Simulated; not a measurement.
# Nb (fcc type): how the settings move a single-point run

Aim: see which settings change the result for Nb (fcc type), by how much, and at what cost.

Program: an electronic-structure code. Level of theory: reference: DFT, LDA, all-electron PAW with datasets made for the crystal, scalar-relativistic. These are calculated values, not measurements.

1 further run of the same task is left out (it didn't finish). Runs told in other sessions of the task aren't counted.

### Step 1. The starting structure

The structure is cubic, space group Fm-3m (No. 225). The conventional cell has a = 3.778 Å, b = 3.778 Å, c = 3.778 Å, α = 90.00°, β = 90.00°, γ = 90.00°. Nb (site symmetry m-3m) has 12 Nb at 2.67 Å in its first shell of neighbours.

Coordinates:

```
CELL_PARAMETERS angstrom
0.00000 1.88887 1.88887
1.88887 0.00000 1.88887
1.88887 1.88887 0.00000
ATOMIC_POSITIONS crystal
Nb 0.00000 0.00000 0.00000
```

### Step 2. The reference run

File input.yaml:

```yaml
crystal:
  lattice:
    - [0.0, 1.8888714321, 1.8888714321]
    - [1.8888714321, 0.0, 1.8888714321]
    - [1.8888714321, 1.8888714321, 0.0]
  atoms:
    - { symbol: Nb, position: [0.0, 0.0, 0.0] }
kpoints:
  mp_grid: { grid: [18, 18, 18] }
scf:
  occupations: { method: fermi_dirac, width: 0.05 }
hamiltonian:
  xc: lda
  pseudopotentials: { kind: all_electron, datasets: crystal }
output:
  forces: true
  stress: true
  eigenvalues: true
```

Launch:

```bash
> dft run input.yaml --threads 1 --pin off --max-ram 2048MiB --backend cpu --events-out ev --progress --plain --runs-dir out
```

From the output:

```text
[...]
Basis set: ecut = 280 eV, 137 PW (Γ)
[...]
k-points: 195 of 5832
[...]
SCF iter   1: F=—  HF=-103835.323102 eV  |F-HF|=—  |Δ(HF+E_count)|=         —  Δρ=8.00e-2  dr2=8.27e-1  ethr=6.04e-3  ⟨swp⟩=2.3  Hψ=11494  notcnv=0
preconditioner: auto → none  [metal: Δε(μ)=0.009 eV  Ē_g=24.689 eV  σ=0.050 eV  W_gap=0.04  n_scr=0 (ndim 8)  ℏωp=33.5 eV  f_vac=0.000  D(μ)=1.19/eV (n_scr^D=14)]
[...]
SCF iter   2: F=—  HF=-103834.954435 eV  |F-HF|=—  |Δ(HF+E_count)|=   3.69e-1  Δρ=2.23e-2  dr2=3.78e-2  ethr=2.92e-4  ⟨swp⟩=2.1  Hψ=8979  notcnv=0  defer=7
[...]
SCF iter   6: F=—  HF=-103834.937389 eV  |F-HF|=—  |Δ(HF+E_count)|=   7.74e-7  Δρ=3.80e-5  dr2=3.40e-8  ethr=5.78e-9  ⟨swp⟩=2.2  Hψ=3527  notcnv=0  defer=1
SCF iter   7: F=-103834.937389 eV  HF=-103834.937389 eV  |F-HF|=0.00e0  |Δ(HF+E_count)|=   9.08e-9  Δρ=6.30e-7  dr2=2.04e-11  ethr=2.62e-10  ⟨swp⟩=2.0  Hψ=3482  notcnv=0  defer=1
[...]
SCF converged after 7 iterations
Free energy (F): -103834.937390 eV
[...]
E sigma→0 (E₀):  -103834.931975 eV
[...]
Fermi energy:    27.729900 eV
[...]
  P = ⅓ Tr σ = 79.8847 GPa (798.847 kbar)
[...]
```

Run time: 8.3 s. Hardware: 1 thread of Arm Neoverse V1, shared host; peak memory 0.38 GiB.

### Step 3. The same system, input altered

Changes to input.yaml since step 2:

```diff
@@ -18 +18,2 @@
   eigenvalues: true
+accuracy: low
```

Launch:

```bash
> dft run input.yaml --threads 1 --pin off --max-ram 2048MiB --backend cpu --events-out ev --progress --plain --runs-dir out
```

The log of the run:

```text
Error: hamiltonian.pseudopotentials.datasets: crystal, beside a feature not held to (accuracy, as the run sets its own cutoffs) — the datasets of this kind: all_electron run are made for its crystal, and no such run has been held to what stands beside, or a reason given rules it out; change each as told or leave it out, or set another kind (and leave the keys of all_electron out)
```

Run time: 0.04 s. Hardware: 1 thread of Arm Neoverse V1, shared host; peak memory 0.039 GiB.

### Step 4. What went wrong

The run ended at the input check. Its message: «hamiltonian.pseudopotentials.datasets: crystal, beside a feature not held to (accuracy, as the run sets its own cutoffs) — the datasets of this kind: all_electron run are made for its crystal ...»

### Step 5. Comparison

| run | ending | energy change | cycles | time |
| --- | --- | --- | --- | --- |
| reference | converged | - | 7 | 8.3 s |
| 1: accuracy low | refused | - | - | 0.04 s |

Residual by cycle in the longest SCF loop of each run; runs are numbered as in the table. The quantity is the density residual dr2, in eV.

| cycle | reference |
| --- | --- |
| 1 | 0.827 |
| 2 | 0.0378 |
| 3 | 0.00102 |
| 4 | 9.6e-5 |
| 5 | 7.5e-7 |
| 6 | 3.4e-8 |
| 7 | 2.0e-11 |

With the changed accuracy level the run ends refused. The structure is not at rest: the sound run finds 80 GPa, so these are no properties of the relaxed crystal.  1 of the 1 altered inputs did not end normally.
